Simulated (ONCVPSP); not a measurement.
**Probing ONCVPSP with odd inputs (At, ONCV)**

A potential is built and tested first. Its input is then changed in one place at a time, on purpose and often against sense, to learn how the program reacts.

The numbers are computed with ONCVPSP 4.0.1 (PBE, fully relativistic, spin-unpolarised reference atom).

9 further runs of the same task are left out: 6 that didn't finish, 3 set aside as unsound or not needed.

### 1 The atom and the settings

Typed settings, in words:

- element: astatine (At, Z = 85)
- type: optimised norm-conserving Vanderbilt (ONCV)
- frozen core: [Kr] 4d10 4f14
- valence charge: 25
- reference configuration: 5s2 5p6 5d10 6s1.5 6p5.5
- partial waves: 5s+6s: rc 1.35 bohr, ncon 4, nbas 8, qcut 8 1/bohr, 2 projectors; 5p+6p: rc 1.50 bohr, ncon 4, nbas 8, qcut 11.2 1/bohr, 2 projectors; 5d: rc 1.05 bohr, ncon 5, nbas 8, qcut 7.8 1/bohr, 2 projectors, debl 2.9 Ha
- local potential: polynomial inside 0.95 bohr (lpopt 5, dvloc0 3 Ha)
- core correction: polynomial model core, fcfact 0.45

The nodes and maxima of the atom's own shells, from an earlier all-electron run, set the scale for the radii.

All-electron outer shells of the reference configuration (PBE, scalar-relativistic, ld1.x):

```
shell  level (eV)  outermost node (bohr)  outermost maximum (bohr)
   4d     -489.55                   0.18                      0.37
   4f     -195.36                      –                      0.33
   5s     -187.38                   0.43                      0.74
   5p     -117.67                   0.46                      0.82
   5d      -40.40                   0.49                      0.97
   6s      -19.85                   0.93                      1.70
   6p       -6.98                   1.07                      2.16
```

### 2 The input that generates

Input file At.dat:

```
# ATOM AND REFERENCE CONFIGURATION
# atsym  z   nc   nv     iexc    psfile
  At 85.00   10    5        4      upf
#
#   n    l    f
    1    0    2.00
    2    0    2.00
    2    1    6.00
    3    0    2.00
    3    1    6.00
    3    2   10.00
    4    0    2.00
    4    1    6.00
    4    2   10.00
    4    3   14.00
    5    0    2.00
    5    1    6.00
    5    2   10.00
    6    0    1.50
    6    1    5.50
#
# PSEUDOPOTENTIAL AND OPTIMIZATION
# lmax
    2
#
#   l,   rc,      ep,       ncon, nbas, qcut
    0    1.35    0.00    4    8    8.00
    1    1.50    0.00    4    8   11.20
    2    1.05    0.00    5    8    7.80
#
# LOCAL POTENTIAL
# lloc, lpopt,  rc(5),   dvloc0
    4    5    0.95    3.00
#
# VANDERBILT-KLEINMAN-BYLANDER PROJECTORs
# l, nproj, debl
    0    2    2.10
    1    2    1.20
    2    2    2.90
#
# MODEL CORE CHARGE
# icmod, fcfact, rcfact
    1    0.45    0.00
#
# LOG DERIVATIVE ANALYSIS
# epsh1, epsh2, depsh
   -8.00    5.00    0.04
#
# OUTPUT GRID
# rlmax, drl
    6.00    0.01
#
# TEST CONFIGURATIONS
# ncnf
    4
# nvcnf
#   n    l    f
    5
    5    0    2.00
    5    1    6.00
    5    2   10.00
    6    0    2.00
    6    1    5.00
#
    5
    5    0    2.00
    5    1    6.00
    5    2   10.00
    6    0    2.00
    6    1    4.00
#
    5
    5    0    2.00
    5    1    6.00
    5    2   10.00
    6    0    2.00
    6    1    3.00
#
    5
    5    0    2.00
    5    1    5.00
    5    2   10.00
    6    0    2.00
    6    1    5.00
#
```

Launch:

```sh
$ oncvpspr.x < At.dat > At.out
```

What the program wrote to At.out (without the consistency checks and plot data):

```text
ONCVPSP  (Optimized Norm-Conservinng Vanderbilt PSeudopotential)
relativistic version 4.0.1

#   n    l    f        energy (Ha)
    1    0    2.00    -3.5190829D+03
    2    0    2.00    -6.3736202D+02
    2    1    6.00    -5.1722106D+02    -6.1279753D+02
    3    0    2.00    -1.5549850D+02
    3    1    6.00    -1.2285594D+02    -1.4440280D+02
    3    2   10.00    -1.0032399D+02    -1.0485297D+02
    4    0    2.00    -3.6639338D+01
    4    1    6.00    -2.6394923D+01    -3.1775649D+01
    4    2   10.00    -1.7526685D+01    -1.8529645D+01
    4    3   14.00    -7.0399945D+00    -7.2786184D+00
    5    0    2.00    -6.8554061D+00
    5    1    6.00    -4.0241631D+00    -5.1199232D+00
    5    2   10.00    -1.4164201D+00    -1.5605658D+00
    6    0    1.50    -7.2412385D-01
    6    1    5.50    -2.2713336D-01    -3.3876339D-01

Reference configufation results
  iterations    24
  all-electron total energy (Ha)   -2.29274098D+04

Begin loop to  construct optimized pseudo wave functions
and semi-local pseudopoentials for all angular momenta

Calculating optimized projector #   1

 for l=   0

    Fraction of norm inside rc  0.975207
    Optimizing pswf for qcut=   8.01 a_B^-1,  ecut=  32.08 Ha
    Residual kinetic energy error=  1.34D-04 Ha

    Energy error per electron        Cutoff
         Ha          eV             Ha
         0.01000     0.27211       21.23
         0.00100     0.02721       27.28
         0.00010     0.00272       36.53
         0.00001     0.00027       98.02

Calculating optimized projector #   2

 for l=   0

    Fraction of norm inside rc  0.148961
    Optimizing pswf for qcut=   8.01 a_B^-1,  ecut=  32.08 Ha
    Residual kinetic energy error=  4.10D-04 Ha

    Energy error per electron        Cutoff
         Ha          eV             Ha
         0.01000     0.27211       22.04
         0.00100     0.02721       29.44
         0.00010     0.00272       65.67
         0.00001     0.00027      124.06

Calculating optimized projector #   1

 for l=   1

    Fraction of norm inside rc  0.958375
    Optimizing pswf for qcut=  11.19 a_B^-1,  ecut=  62.61 Ha
    Residual kinetic energy error=  3.80D-08 Ha

    Energy error per electron        Cutoff
         Ha          eV             Ha
         0.01000     0.27211       16.62
         0.00100     0.02721       34.62
         0.00010     0.00272       42.77
         0.00001     0.00027       49.06

Calculating optimized projector #   2

 for l=   1

    Fraction of norm inside rc  0.070612
    Optimizing pswf for qcut=  11.19 a_B^-1,  ecut=  62.61 Ha
    Residual kinetic energy error=  2.82D-08 Ha

    Energy error per electron        Cutoff
         Ha          eV             Ha
         0.01000     0.27211       13.49
         0.00100     0.02721       32.05
         0.00010     0.00272       42.29
         0.00001     0.00027       49.81

Calculating optimized projector #   1

 for l=   1

    Fraction of norm inside rc  0.981101
    Optimizing pswf for qcut=  11.19 a_B^-1,  ecut=  62.61 Ha
    Residual kinetic energy error=  2.38D-08 Ha

    Energy error per electron        Cutoff
         Ha          eV             Ha
         0.01000     0.27211       20.19
         0.00100     0.02721       24.57
         0.00010     0.00272       29.26
         0.00001     0.00027       44.01

Calculating optimized projector #   2

 for l=   1

    Fraction of norm inside rc  0.125747
    Optimizing pswf for qcut=  11.19 a_B^-1,  ecut=  62.61 Ha
    Residual kinetic energy error=  5.14D-08 Ha

    Energy error per electron        Cutoff
         Ha          eV             Ha
         0.01000     0.27211       17.03
         0.00100     0.02721       22.50
         0.00010     0.00272       41.43
         0.00001     0.00027       50.02

   Wellstate for l =  2  n =  6 kap= -3
     eigenvalue =   1.4836
     asymptotic potential =   1.9836
     half-point radius =  2.2061

Calculating optimized projector #   1

 for l=   2

    Fraction of norm inside rc  0.458642
    Optimizing pswf for qcut=   7.79 a_B^-1,  ecut=  30.36 Ha
    Residual kinetic energy error=  1.27D-03 Ha

    Energy error per electron        Cutoff
         Ha          eV             Ha
         0.01000     0.27211       22.61
         0.00100     0.02721       38.29
         0.00010     0.00272      111.26
         0.00001     0.00027      149.93

Calculating optimized projector #   2

 for l=   2

    Fraction of norm inside rc  0.107095
    Optimizing pswf for qcut=   7.79 a_B^-1,  ecut=  30.36 Ha
    Residual kinetic energy error=  4.22D-03 Ha

    Energy error per electron        Cutoff
         Ha          eV             Ha
         0.01000     0.27211       23.51
         0.00100     0.02721      193.68
         0.00010     0.00272      255.62
         0.00001     0.00027      283.64

   Wellstate for l =  2  n =  6 kap=  2
     eigenvalue =   1.3394

Calculating optimized projector #   1

 for l=   2

    Fraction of norm inside rc  0.495617
    Optimizing pswf for qcut=   7.79 a_B^-1,  ecut=  30.36 Ha
    Residual kinetic energy error=  1.79D-03 Ha

    Energy error per electron        Cutoff
         Ha          eV             Ha
         0.01000     0.27211       24.04
         0.00100     0.02721       45.11
         0.00010     0.00272      146.29
         0.00001     0.00027      183.59

Calculating optimized projector #   2

 for l=   2

    Fraction of norm inside rc  0.108280
    Optimizing pswf for qcut=   7.79 a_B^-1,  ecut=  30.36 Ha
    Residual kinetic energy error=  2.78D-03 Ha

    Energy error per electron        Cutoff
         Ha          eV             Ha
         0.01000     0.27211       24.08
         0.00100     0.02721      135.85
         0.00010     0.00272      250.92
         0.00001     0.00027      281.24

Construct Vanderbilt / Kleinmman-Bylander projectors

B matrix Hermiticity error, ll=  0  kap= -1
   1   2    2.0149D-03

  Orthonormal projector coefficients  1.9751E+01  3.5690E+00

B matrix Hermiticity error, ll=  1  kap= -2
   1   2    7.4079D-04

  Orthonormal projector coefficients  1.4704E+01  2.3961E+00

B matrix Hermiticity error, ll=  1  kap=  1
   1   2    1.1737D-03

  Orthonormal projector coefficients  1.2580E+01  2.1622E+00

B matrix Hermiticity error, ll=  2  kap= -3
   1   2    7.3366D-04

  Orthonormal projector coefficients  4.2137E+01  5.5739E+00

B matrix Hermiticity error, ll=  2  kap=  2
   1   2    7.9823D-04

  Orthonormal projector coefficients  2.8725E+01  5.3548E+00

 Orthonormal scalar projector coefficients, l =  1
  1.3948E+01  2.3520E+00  1.3548E-02  5.4697E-04

 Orthonormal spin-orbit projector coefficients, l =  1
  2.0090E+00 -5.7866E-01  1.4756E-01 -5.6687E-03

 Orthonormal scalar projector coefficients, l =  2
  3.6614E+01  5.4942E+00  1.4224E-01  8.1033E-03

 Orthonormal spin-orbit projector coefficients, l =  2
  6.0035E+00 -6.0049E-01  1.9554E-01 -1.4619E-01

Model core correction analysis
  based on d2Exc/dn_idn_j

d2excae - all-electron derivatives

   -2.655385D-02   -2.247348D-02   -1.431735D-02   -2.275493D-03
   -1.345198D-03
   -2.248619D-02   -2.117788D-02   -1.579301D-02   -2.217612D-03
   -1.073091D-03
   -1.440066D-02   -1.592673D-02   -1.506750D-02   -2.744267D-03
   -7.638450D-04
   -2.503558D-03   -2.719650D-03   -3.636869D-03   -2.158361D-03
   -4.828108D-04
   -1.455832D-03   -1.329645D-03   -1.282400D-03   -7.172249D-04
   -2.065504D-04

d2excps - pseudofunction derivatives with no core correction

   -5.475199D-02   -3.728873D-02   -2.107190D-02   -6.115134D-03
   -2.594472D-03
   -3.731118D-02   -3.373909D-02   -2.358347D-02   -3.903229D-03
   -1.930942D-03
   -2.120920D-02   -2.380380D-02   -2.219133D-02   -3.760510D-03
   -1.091501D-03
   -6.492787D-03   -4.730110D-03   -5.230668D-03   -3.411517D-03
   -7.002741D-04
   -2.776925D-03   -2.353515D-03   -1.945591D-03   -1.086402D-03
   -3.188015D-04

rms 2nd derivative error    8.261178E-03

Polynomial model core charge

d2excps - pseudofunction derivatives with core correction

   -2.598165D-02   -2.439087D-02   -1.721623D-02   -2.046616D-03
   -1.276185D-03
   -2.441157D-02   -2.563397D-02   -2.085121D-02   -2.299728D-03
   -1.127271D-03
   -1.735240D-02   -2.106990D-02   -2.127270D-02   -3.320797D-03
   -8.190760D-04
   -2.419612D-03   -3.120864D-03   -4.780820D-03   -2.793448D-03
   -5.294216D-04
   -1.457129D-03   -1.546898D-03   -1.667279D-03   -9.128870D-04
   -2.378931D-04

rms 2nd derivative error    2.347297E-03

Pseudoatom total energy -265.457633

Diagnostic tests using Vanderbilt-Kleinman-Bylander pseudopotentials
  relativistic with J = L +/- 1/2 projectors

   l  kap   rcore       rmatch      e in        delta e    norm test   slope test

   0  -1   1.3545133   1.3956393  -6.8554061   0.0000112   1.0003937   1.0003582
   0  -1   1.3545133   1.3956393  -0.7241239   0.0000152   1.0000962   1.0000751

   1  -2   1.5085056   1.5543071  -4.0241631   0.0000046   1.0003011   1.0002979
   1   1   1.5085056   1.5543071  -5.1199232   0.0000113   1.0003714   1.0003437
   1  -2   1.5085056   1.5543071  -0.2271334   0.0000080   1.0000647   1.0000478
   1   1   1.5085056   1.5543071  -0.3387634   0.0000264   1.0000787   1.0000638

   2  -3   1.0535814   1.0855704  -1.4164201  -0.0000481   1.0002219   1.0004060
   2   2   1.0535814   1.0855704  -1.5605658   0.0001244   1.0002490   1.0001844
   2  -3   1.0535814   1.0855704   1.4835799   0.0000605   1.0006664   1.0006664
   2   2   1.0535814   1.0855704   1.4391198   0.0000673   1.0006855   1.0006855

Diagnostic tests using Vanderbilt-Kleinman-Bylander pseudopotentials
  relativistic with scalar and spin-orbit non-local projectors

   l  kap   rcore       rmatch      e in        delta e    norm test   slope test

   0  -1   1.3545133   1.3956393  -6.8554061   0.0000112   1.0003937   1.0003582
   0  -1   1.3545133   1.3956393  -0.7241239   0.0000152   1.0000962   1.0000751

   1  -2   1.5085056   1.5543071  -4.0241631  -0.0010351   1.0003415   1.0001533
   1   1   1.5085056   1.5543071  -5.1199232  -0.0008055   1.0003103   1.0001765
   1  -2   1.5085056   1.5543071  -0.2271334   0.0000063   1.0000562   1.0000488
   1   1   1.5085056   1.5543071  -0.3387634   0.0000060   1.0000498   1.0001294

   2  -3   1.0535814   1.0855704  -1.4164201  -0.0007878   1.0001730   0.9988892
   2   2   1.0535814   1.0855704  -1.5605658  -0.0006732   1.0002164   0.9990033
   2  -3   1.0535814   1.0855704   1.4835799  -0.0014251   1.0006400   1.0006400
   2   2   1.0535814   1.0855704   1.4391198  -0.0013996   1.0006524   1.0006524

Ghost test for J = L + 1/2

 Testing for bound ghosts
   n   l    E NL Schr. Eq   E Basis Diag.   E Cutoff

   1   0       -6.855395       -6.855394    144.73
   2   0       -0.724109       -0.705686    144.73

   2   1       -4.024159       -4.024158    134.48
   3   1       -0.227125       -0.172560    134.48

   3   2       -1.416468       -1.411485    309.77

 Testing for highly-localized positive-energy ghosts
       l    <radius>/rc     E Basis Diag.   E Cutoff

       0        0.455870        4.841130    144.73  WARNING - GHOST(+)

Ghost test for J = L - 1/2

 Testing for bound ghosts
   n   l    E NL Schr. Eq   E Basis Diag.   E Cutoff

   1   0       -6.855395       -6.855394    144.73
   2   0       -0.724109       -0.705686    144.73

   2   1       -5.119912       -5.119911    134.48
   3   1       -0.338737       -0.310785    134.48

   3   2       -1.560441       -1.556857    309.77

 Testing for highly-localized positive-energy ghosts
       l    <radius>/rc     E Basis Diag.   E Cutoff

       0        0.455870        4.841130    144.73  WARNING - GHOST(+)

Test configuration 0

   n   l kap    f        eae           eps        diff
   1   0  -1  2.0000-3519.08288389
   2   0  -1  2.0000 -637.36202002
   2   1  -2  4.0000 -517.22106166
   2   1   1  2.0000 -612.79753118
   3   0  -1  2.0000 -155.49849503
   3   1  -2  4.0000 -122.85594149
   3   1   1  2.0000 -144.40280164
   3   2  -3  6.0000 -100.32398590
   3   2   2  4.0000 -104.85296969
   4   0  -1  2.0000  -36.63933845
   4   1  -2  4.0000  -26.39492329
   4   1   1  2.0000  -31.77564946
   4   2  -3  6.0000  -17.52668486
   4   2   2  4.0000  -18.52964487
   4   3  -4  8.0000   -7.03999449
   4   3   3  6.0000   -7.27861840
   5   0  -1  2.0000   -6.85540607   -6.85539490    1.12E-05
   5   1  -2  4.0000   -4.02416311   -4.02415852    4.59E-06
   5   1   1  2.0000   -5.11992318   -5.11991191    1.13E-05
   5   2  -3  6.0000   -1.41642010   -1.41646823   -4.81E-05
   5   2   2  4.0000   -1.56056581   -1.56044137    1.24E-04
   6   0  -1  1.5000   -0.72412385   -0.72410869    1.52E-05
   6   1  -2  3.6667   -0.22713336   -0.22712531    8.05E-06
   6   1   1  1.8333   -0.33876339   -0.33873703    2.64E-05

    Total energies and differences
      AE_ref= -2.29274098E+04  AE_tst= -2.29274098E+04  dif=  0.00E+00
      PS_ref= -2.65457633E+02  PS_tst= -2.65457633E+02  dif=  6.82E-13
      PSP excitation error= -6.82E-13

Test configuration 1

   n   l kap    f        eae           eps        diff
   1   0  -1  2.0000-3519.05121275
   2   0  -1  2.0000 -637.33122823
   2   1  -2  4.0000 -517.19035375
   2   1   1  2.0000 -612.76679371
   3   0  -1  2.0000 -155.46750179
   3   1  -2  4.0000 -122.82495921
   3   1   1  2.0000 -144.37182701
   3   2  -3  6.0000 -100.29304121
   3   2   2  4.0000 -104.82203475
   4   0  -1  2.0000  -36.60832367
   4   1  -2  4.0000  -26.36396444
   4   1   1  2.0000  -31.74464800
   4   2  -3  6.0000  -17.49577002
   4   2   2  4.0000  -18.49871518
   4   3  -4  8.0000   -7.00909311
   4   3   3  6.0000   -7.24771038
   5   0  -1  2.0000   -6.82497290   -6.82387811    1.09E-03
   5   1  -2  4.0000   -3.99426510   -3.99414401    1.21E-04
   5   1   1  2.0000   -5.08965420   -5.08918354    4.71E-04
   5   2  -3  6.0000   -1.38869534   -1.38890289   -2.08E-04
   5   2   2  4.0000   -1.53244576   -1.53246423   -1.85E-05
   6   0  -1  2.0000   -0.70694172   -0.70680087    1.41E-04
   6   1  -2  3.3333   -0.21647346   -0.21647227    1.19E-06
   6   1   1  1.6667   -0.32533481   -0.32528414    5.07E-05

    Total energies and differences
      AE_ref= -2.29274098E+04  AE_tst= -2.29276383E+04  dif= -2.28E-01
      PS_ref= -2.65457633E+02  PS_tst= -2.65686100E+02  dif= -2.28E-01
      PSP excitation error= -3.15E-05

Test configuration 2

   n   l kap    f        eae           eps        diff
   1   0  -1  2.0000-3519.38626789
   2   0  -1  2.0000 -637.66502320
   2   1  -2  4.0000 -517.52419014
   2   1   1  2.0000 -613.10080166
   3   0  -1  2.0000 -155.80081126
   3   1  -2  4.0000 -123.15825887
   3   1   1  2.0000 -144.70517732
   3   2  -3  6.0000 -100.62632774
   3   2   2  4.0000 -105.15533638
   4   0  -1  2.0000  -36.94129808
   4   1  -2  4.0000  -26.69687714
   4   1   1  2.0000  -32.07762355
   4   2  -3  6.0000  -17.82863226
   4   2   2  4.0000  -18.83160067
   4   3  -4  8.0000   -7.34189569
   4   3   3  6.0000   -7.58052548
   5   0  -1  2.0000   -7.15680681   -7.15605379    7.53E-04
   5   1  -2  4.0000   -4.32576920   -4.32575248    1.67E-05
   5   1   1  2.0000   -5.42138643   -5.42111848    2.68E-04
   5   2  -3  6.0000   -1.71859665   -1.71875721   -1.61E-04
   5   2   2  4.0000   -1.86269992   -1.86268064    1.93E-05
   6   0  -1  2.0000   -1.01896609   -1.01882545    1.41E-04
   6   1  -2  2.6667   -0.49832733   -0.49831853    8.80E-06
   6   1   1  1.3333   -0.62176171   -0.62170084    6.09E-05

    Total energies and differences
      AE_ref= -2.29274098E+04  AE_tst= -2.29272451E+04  dif=  1.65E-01
      PS_ref= -2.65457633E+02  PS_tst= -2.65292966E+02  dif=  1.65E-01
      PSP excitation error= -7.87E-06

Test configuration 3

   n   l kap    f        eae           eps        diff
   1   0  -1  2.0000-3519.76703606
   2   0  -1  2.0000 -638.04362224
   2   1  -2  4.0000 -517.90286312
   2   1   1  2.0000 -613.47977362
   3   0  -1  2.0000 -156.17850493
   3   1  -2  4.0000 -123.53593287
   3   1   1  2.0000 -145.08294710
   3   2  -3  6.0000 -101.00399118
   3   2   2  4.0000 -105.53302893
   4   0  -1  2.0000  -37.31832532
   4   1  -2  4.0000  -27.07378004
   4   1   1  2.0000  -32.45465283
   4   2  -3  6.0000  -18.20544104
   4   2   2  4.0000  -19.20845553
   4   3  -4  8.0000   -7.71859107
   4   3   3  6.0000   -7.95724579
   5   0  -1  2.0000   -7.53156352   -7.53150620    5.73E-05
   5   1  -2  4.0000   -4.69978517   -4.69999095   -2.06E-04
   5   1   1  2.0000   -5.79590955   -5.79605530   -1.46E-04
   5   2  -3  6.0000   -2.08969271   -2.08978348   -9.08E-05
   5   2   2  4.0000   -2.23440294   -2.23433152    7.14E-05
   6   0  -1  2.0000   -1.36389614   -1.36378629    1.10E-04
   6   1  -2  2.0000   -0.81030894   -0.81030310    5.84E-06
   6   1   1  1.0000   -0.94914007   -0.94908457    5.55E-05

    Total energies and differences
      AE_ref= -2.29274098E+04  AE_tst= -2.29265493E+04  dif=  8.61E-01
      PS_ref= -2.65457633E+02  PS_tst= -2.64597141E+02  dif=  8.60E-01
      PSP excitation error=  1.69E-05

Test configuration 4

   n   l kap    f        eae           eps        diff
   1   0  -1  2.0000-3519.79440775
   2   0  -1  2.0000 -638.04286331
   2   1  -2  4.0000 -517.90293800
   2   1   1  2.0000 -613.48368609
   3   0  -1  2.0000 -156.16505438
   3   1  -2  4.0000 -123.52220080
   3   1   1  2.0000 -145.07051933
   3   2  -3  6.0000 -100.99031526
   3   2   2  4.0000 -105.51976474
   4   0  -1  2.0000  -37.29585834
   4   1  -2  4.0000  -27.04950614
   4   1   1  2.0000  -32.43220951
   4   2  -3  6.0000  -18.17965896
   4   2   2  4.0000  -19.18340535
   4   3  -4  8.0000   -7.68999868
   4   3   3  6.0000   -7.92914296
   5   0  -1  2.0000   -7.44762543   -7.46354627   -1.59E-02
   5   1  -2  3.3333   -4.58414410   -4.59165876   -7.51E-03
   5   1   1  1.6667   -5.70105428   -5.71185785   -1.08E-02
   5   2  -3  6.0000   -1.92859341   -1.92862895   -3.55E-05
   5   2   2  4.0000   -2.08061135   -2.08087394   -2.63E-04
   6   0  -1  2.0000   -1.10422842   -1.10482979   -6.01E-04
   6   1  -2  3.3333   -0.54340671   -0.54361034   -2.04E-04
   6   1   1  1.6667   -0.68246643   -0.68267144   -2.05E-04

    Total energies and differences
      AE_ref= -2.29274098E+04  AE_tst= -2.29229858E+04  dif=  4.42E+00
      PS_ref= -2.65457633E+02  PS_tst= -2.61029521E+02  dif=  4.43E+00
      PSP excitation error= -4.10E-03
```

It took 8.2 s on 1 thread, shared host.

Densities times 4π (e/bohr³); a dash where the program caps the true core:

```csv
r (bohr),pseudo valence,true core,model core
0.075,12.49,–,492.9
0.225,18.43,–,451.2
0.375,28.21,–,311
0.525,36.35,173.6,136.9
0.675,37.8,34.76,34.61
0.825,31.71,6.911,6.911
0.975,21.79,1.448,1.448
1.125,13.14,0.3239,0.3239
1.275,7.655,0.0765,0.0765
1.425,4.629,0.01877,0.01877
1.575,3.001,0.004741,0.004741
1.725,2.084,0.001228,0.001228
1.875,1.523,0.0003241,0.0003241
```

### 3 The configuration tests of the same run

The tests as a table, with energies relative to 5s2 5p6 5d10 6s1.5 6p5.5.

| valence configuration | charge | ΔE all-electron (eV) | error AE − PS (meV) |
| --- | --- | --- | --- |
| 5s2 5p6 5d10 6s2 6p5 | 0 | -6.218 | -0.9 |
| 5s2 5p6 5d10 6s2 6p4 | +1 | 4.481 | -0.2 |
| 5s2 5p6 5d10 6s2 6p3 | +2 | 23.416 | +0.5 |
| 5s2 5p5 5d10 6s2 6p5 | +1 | 120.383 | -112 |

(Continued in part 2 of 2.)
